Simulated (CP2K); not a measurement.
# SnSiH6O (SMILES [SiH3][O][SnH3]): AM1, part 2 of 2

CP2K 2026.2. Earlier steps stand in the parts before.

### 3 The doublet anion

molecule.xyz reads:

```xyz
9

Si    -0.707500     1.106300    -0.961800
O      0.549600     0.232700    -0.411000
Sn     0.837100    -1.145700     0.956400
H     -1.786000     0.228100    -1.502000
H     -0.233000     2.004100    -2.046400
H     -1.309600     1.937400     0.121200
H      2.493700    -1.499800     0.829900
H     -0.166000    -2.460900     0.544700
H      0.410100    -0.448400     2.452000
```

job.py reads:

```python
import numpy as np
from ase.io import read
from ase.calculators.cp2k import CP2K

atoms = read("molecule.xyz")
atoms.set_cell([20.3, 20.5, 20.5])
atoms.center()
inp = """
&FORCE_EVAL
   METHOD Quickstep
   &DFT
      CHARGE -1
      MULTIPLICITY 2
      UKS T
      &QS
         METHOD AM1
         EPS_DEFAULT 1.0E-10
         &SE
            &COULOMB
               CUTOFF [angstrom] 50
               RC_RANGE [angstrom] 0
            &END COULOMB
            &EXCHANGE
               CUTOFF [angstrom] 50
               RC_RANGE [angstrom] 0
            &END EXCHANGE
         &END SE
      &END QS
      &POISSON
         PERIODIC NONE
         POISSON_SOLVER ANALYTIC
      &END POISSON
      ! self-consistent field
      &SCF
         SCF_GUESS ATOMIC
         EPS_SCF 1.0E-06
         MAX_SCF 100
         ADDED_MOS 4
         &DIAGONALIZATION
            ALGORITHM STANDARD
         &END DIAGONALIZATION
         &MIXING
            METHOD DIRECT_P_MIXING
            ALPHA 0.4
         &END MIXING
      &END SCF
      ! extra output
      &PRINT
         &MOMENTS
            PERIODIC F
            REFERENCE COM
            MAX_MOMENT 1
         &END MOMENTS
         &MO ON
            ENERGIES T
            OCCUPATION_NUMBERS T
            NDIGITS 6
            &EACH
               QS_SCF 0
            &END EACH
            ADD_LAST NUMERIC
         &END MO
         &HIRSHFELD OFF
         &END HIRSHFELD
      &END PRINT
   &END DFT
   ! structure
   &SUBSYS
   &END SUBSYS
&END FORCE_EVAL
"""
cp2k = CP2K(command="cp2k.psmp -s", label="calc", inp=inp, basis_set=None, basis_set_file=None, potential_file=None, pseudo_potential=None, xc=None, cutoff=None, max_scf=None, charge=None, uks=False,
            force_eval_method=None, print_level="LOW", poisson_solver=None, stress_tensor=False)
atoms.calc = cp2k
print("E / eV:", round(atoms.get_potential_energy(), 6))
forces = atoms.get_forces()
print(np.array2string(forces, precision=5, suppress_small=True))
print("largest force / (eV/A): %.4f" % np.linalg.norm(forces, axis=1).max())
```

Started as:

```
$ OMP_NUM_THREADS=1 python job.py
```

Log:

```text
E / eV: -569.305634
[[-2.04065  1.34493 -0.8178 ]
 [ 1.51599  1.03391 -1.53406]
 [ 0.63976 -2.42584  2.36732]
 [ 0.15011  0.48449  0.02702]
 [-0.35679 -0.07819  0.187  ]
 [-0.00536 -0.07321 -0.50208]
 [-0.12334 -0.11143  0.1548 ]
 [ 0.13969  0.01597  0.15682]
 [ 0.08058 -0.19063 -0.03903]]
largest force / (eV/A): 3.4494
```

calc.out:

```text
CP2K| version string:                                       CP2K version 2026.2
 CP2K| Input file name                                                  calc.inp

 GLOBAL| Basis set file name                                           BASIS_SET
 GLOBAL| Potential file name                                           POTENTIAL
 GLOBAL| Coordinate file name                                      __STD_INPUT__
 GLOBAL| Method name                                                        CP2K
 GLOBAL| Project name                                                       calc
 GLOBAL| Run type                                                   ENERGY_FORCE
 GLOBAL| FFT library                                                       FFTW3
 GLOBAL| Diagonalization library                                       ScaLAPACK
 GLOBAL| Global print level                                                  LOW
 GLOBAL| Total number of message passing processes                             1
 GLOBAL| Number of threads for this process                                    1
 GLOBAL| CPU model name                                                  UNKNOWN

 GENERATE|  Preliminary Number of Bonds generated:                             0
 GENERATE|  Achieved consistency in connectivity generation.

 *** WARNING in qs_kind_types.F:2264 :: Information provided in the input ***
 *** file regarding BASIS for KIND <Si> will be ignored!                  ***

 *** WARNING in qs_kind_types.F:2264 :: Information provided in the input ***
 *** file regarding BASIS for KIND <O> will be ignored!                   ***

 *** WARNING in qs_kind_types.F:2264 :: Information provided in the input ***
 *** file regarding BASIS for KIND <Sn> will be ignored!                  ***

 *** WARNING in qs_kind_types.F:2264 :: Information provided in the input ***
 *** file regarding BASIS for KIND <H> will be ignored!                   ***

                                   2008 - 2015

 SEMIEMPIRICAL|                             Coulomb Integral cutoff/taper values
 SEMIEMPIRICAL| Cutoff [a.u.]                                             94.486
 SEMIEMPIRICAL| Taper  [a.u.]                                             94.486
 SEMIEMPIRICAL| Range  [a.u.]                                              0.000

 SEMIEMPIRICAL|                            Exchange Integral cutoff/taper values
 SEMIEMPIRICAL| Cutoff [a.u.]                                             94.486
 SEMIEMPIRICAL| Taper  [a.u.]                                             94.486
 SEMIEMPIRICAL| Range  [a.u.]                                              0.000

 TOTAL NUMBERS AND MAXIMUM NUMBERS

  Total number of            - Atomic kinds:                                   4
                             - Atoms:                                          9
                             - Shell sets:                                    12
                             - Shells:                                        12
                             - Primitive Cartesian functions:                 72
                             - Cartesian basis functions:                     18
                             - Spherical basis functions:                     18

  Maximum angular momentum of the orbital basis functions:                     1

 SCF PARAMETERS         Density guess:                                    ATOMIC
                        --------------------------------------------------------
                        max_scf:                                             100
                        max_scf_history:                                       0
                        max_diis:                                              4
                        --------------------------------------------------------
                        eps_scf:                                        1.00E-06
                        eps_scf_history:                                0.00E+00
                        eps_diis:                                       1.00E-01
                        eps_eigval:                                     1.00E-05
                        --------------------------------------------------------
                        level_shift [a.u.]:                             0.000000
                        added MOs                                         4    4
                        --------------------------------------------------------
                        Mixing method:                           DIRECT_P_MIXING
                        --------------------------------------------------------
                        No outer SCF

 Extrapolation method: initial_guess

 Spin 1

 Number of electrons:                                                         11
 Number of occupied orbitals:                                                 11
 Number of molecular orbitals:                                                15

 Spin 2

 Number of electrons:                                                         10
 Number of occupied orbitals:                                                 10
 Number of molecular orbitals:                                                14

 Number of orbital functions:                                                 18
 Number of independent orbital functions:                                     18

 SCF WAVEFUNCTION OPTIMIZATION

  Step     Update method      Time    Convergence         Total energy    Change
  ------------------------------------------------------------------------------
     1 P_Mix/Diag. 0.40E+00    0.0     0.44068184       -17.3773146238 -1.74E+01
     2 P_Mix/Diag. 0.40E+00    0.0     0.27010062       -18.4966872145 -1.12E+00
     3 P_Mix/Diag. 0.40E+00    0.0     0.16514527       -19.3556234989 -8.59E-01
     4 P_Mix/Diag. 0.40E+00    0.0     0.10109864       -19.9404007355 -5.85E-01
     5 P_Mix/Diag. 0.40E+00    0.0     0.06207356       -20.3170179018 -3.77E-01
     6 DIIS/Diag.  0.28E-02    0.0     0.04349582       -20.5526146154 -2.36E-01
     7 DIIS/Diag.  0.90E-03    0.0     0.00476993       -20.9215064180 -3.69E-01
     8 DIIS/Diag.  0.18E-02    0.0     0.00428994       -20.9213302770  1.76E-04
     9 DIIS/Diag.  0.12E-02    0.0     0.00890909       -20.9214697725 -1.39E-04
    10 DIIS/Diag.  0.63E-03    0.0     0.00140190       -20.9215777696 -1.08E-04
    11 DIIS/Diag.  0.29E-03    0.0     0.00098323       -20.9215871909 -9.42E-06
    12 DIIS/Diag.  0.24E-03    0.0     0.00268584       -20.9215903509 -3.16E-06
    13 DIIS/Diag.  0.11E-03    0.0     0.00168826       -20.9215955768 -5.23E-06
    14 DIIS/Diag.  0.77E-04    0.0     0.00106695       -20.9215973003 -1.72E-06
    15 DIIS/Diag.  0.24E-04    0.0     0.00028726       -20.9215979306 -6.30E-07
    16 DIIS/Diag.  0.82E-05    0.0     0.00008514       -20.9215979935 -6.29E-08
    17 DIIS/Diag.  0.53E-05    0.0     0.00003837       -20.9215979988 -5.26E-09
    18 DIIS/Diag.  0.38E-05    0.0     0.00004080       -20.9215980003 -1.51E-09
    19 DIIS/Diag.  0.20E-05    0.0     0.00001265       -20.9215980011 -8.29E-10
    20 DIIS/Diag.  0.15E-05    0.0     0.00000677       -20.9215980013 -1.72E-10
    21 DIIS/Diag.  0.11E-05    0.0     0.00000719       -20.9215980014 -1.04E-10
    22 DIIS/Diag.  0.92E-06    0.0     0.00001463       -20.9215980015 -9.36E-11
    23 DIIS/Diag.  0.53E-06    0.0     0.00000290       -20.9215980016 -9.90E-11
    24 DIIS/Diag.  0.35E-06    0.0     0.00000250       -20.9215980016 -8.26E-12
    25 DIIS/Diag.  0.26E-06    0.0     0.00000214       -20.9215980016 -5.94E-12
    26 DIIS/Diag.  0.15E-06    0.0     0.00000298       -20.9215980016 -2.66E-12
    27 DIIS/Diag.  0.24E-06    0.0     0.00000077       -20.9215980016  2.38E-12

  *** SCF run converged in    27 steps ***

  Core-core repulsion energy [eV]:                            888.43254352199563
  Core Hamiltonian energy [eV]:                              -900.54920416473169
  Two-electron integral energy [eV]:                        -1114.37794694398622
  Electronic energy [eV]:                                   -1457.73817763672491

  Total energy [eV]:                                         -569.30563411472917

  Atomic reference energy [eV]:                               568.13856172433418
  Heat of formation [kcal/mol]:                               -26.91333081433143

 MO| ALPHA EIGENVALUES AND OCCUPATION NUMBERS
 MO|
 MO|  Index      Eigenvalue [a.u.]        Eigenvalue [eV]             Occupation
 MO|      1              -1.080929             -29.413587               1.000000
 MO|      2              -0.457842             -12.458519               1.000000
 MO|      3              -0.384941             -10.474782               1.000000
 MO|      4              -0.348944              -9.495259               1.000000
 MO|      5              -0.337416              -9.181560               1.000000
 MO|      6              -0.302597              -8.234074               1.000000
 MO|      7              -0.244801              -6.661385               1.000000
 MO|      8              -0.243613              -6.629043               1.000000
 MO|      9              -0.209171              -5.691840               1.000000
 MO|     10              -0.201388              -5.480037               1.000000
 MO|     11              -0.049054              -1.334841               1.000000
 MO|     12               0.209590               5.703243               0.000000
 MO|     13               0.213788               5.817465               0.000000
 MO|     14               0.223073               6.070138               0.000000
 MO|     15               0.231007               6.286022               0.000000
 MO| Sum:                                                              11.000000
 MO| E(Fermi):           -0.049054 a.u.         -1.334841 eV
 MO| Band gap:            0.258645 a.u.          7.038084 eV

 MO| BETA EIGENVALUES AND OCCUPATION NUMBERS
 MO|
 MO|  Index      Eigenvalue [a.u.]        Eigenvalue [eV]             Occupation
 MO|      1              -1.074450             -29.237274               1.000000
 MO|      2              -0.452532             -12.314031               1.000000
 MO|      3              -0.374991             -10.204033               1.000000
 MO|      4              -0.347745              -9.462614               1.000000
 MO|      5              -0.333234              -9.067759               1.000000
 MO|      6              -0.284273              -7.735454               1.000000
 MO|      7              -0.236644              -6.439420               1.000000
 MO|      8              -0.232186              -6.318101               1.000000
 MO|      9              -0.184811              -5.028971               1.000000
 MO|     10              -0.179382              -4.881232               1.000000
 MO|     11               0.210598               5.730672               0.000000
 MO|     12               0.212566               5.784228               0.000000
 MO|     13               0.224340               6.104610               0.000000
 MO|     14               0.235555               6.409787               0.000000
 MO| Sum:                                                              10.000000
 MO| E(Fermi):           -0.179382 a.u.         -4.881232 eV
 MO| Band gap:            0.389980 a.u.         10.611904 eV

 SE_DIPOLE| Dipole type                                             non-periodic
 SE_DIPOLE| Moment [a.u.]           0.11480715       0.02527792      -0.06017586
 SE_DIPOLE| Moment [Debye]          0.29181065       0.06425005      -0.15295175
 SE_DIPOLE| Derivative [a.u.]       0.00000000       0.00000000       0.00000000

 ENERGY| Total FORCE_EVAL ( QS ) energy [hartree]            -20.921598001624755

 -------------------------------------------------------------------------------
 -                                                                             -
 -                                T I M I N G                                  -
 -                                                                             -
 -------------------------------------------------------------------------------
 SUBROUTINE                       CALLS  ASD         SELF TIME        TOTAL TIME
                                MAXIMUM       AVERAGE  MAXIMUM  AVERAGE  MAXIMUM
 CP2K                                 1  1.0    0.041    0.041    0.124    0.124
 qs_forces                            1  2.0    0.000    0.000    0.071    0.071
 qs_energies                          1  3.0    0.000    0.000    0.068    0.068
 scf_env_do_scf                       1  4.0    0.000    0.000    0.067    0.067
 scf_env_do_scf_inner_loop           27  5.0    0.002    0.002    0.066    0.066
 qs_scf_new_mos                      27  6.0    0.000    0.000    0.048    0.048
 calculate_dm_sparse                 54  7.0    0.000    0.000    0.031    0.031
 cp_dbcsr_plus_fm_fm_t               54  8.0    0.000    0.000    0.030    0.030
 dbcsr_multiply_generic              54  9.0    0.001    0.001    0.023    0.023
 rebuild_ks_matrix                   28  6.9    0.000    0.000    0.014    0.014
 build_se_fock_matrix                28  7.9    0.000    0.000    0.014    0.014
 qs_ks_update_qs_env                 27  6.0    0.000    0.000    0.014    0.014
 make_m2s                           108 10.0    0.001    0.001    0.012    0.012
 build_fock_matrix_coulomb           28  8.9    0.002    0.002    0.011    0.011
 dbcsr_finalize                     969 11.1    0.002    0.002    0.008    0.008
 -------------------------------------------------------------------------------

 -------------------------------------------------------------------------------
```

It took 0.96 s on 1 thread of Arm Neoverse V1, shared host.

### 4 What came out

What follows sums up all 2 parts.

Level: AM1.

| quantity | value |
| --- | --- |
| singlet SnSiH6O: total energy | -20.88763 Eh |
| singlet SnSiH6O: dipole moment | 2.17 D |
| singlet SnSiH6O: heat of formation | -5.6 kcal/mol |
| doublet anion: total energy | -20.92160 Eh |
| doublet anion: HOMO energy (highest over α and β) | -1.33 eV |
| doublet anion: LUMO energy (lowest over α and β) | 5.70 eV |
| doublet anion: heat of formation | -26.9 kcal/mol |
| vertical electron affinity (to the doublet anion) | 0.924 eV |

In words: At fixed nuclei the extra electron is bound by 0.92 eV (21.3 kcal/mol). A minimal valence basis can't be trusted even for the sign of an electron affinity.
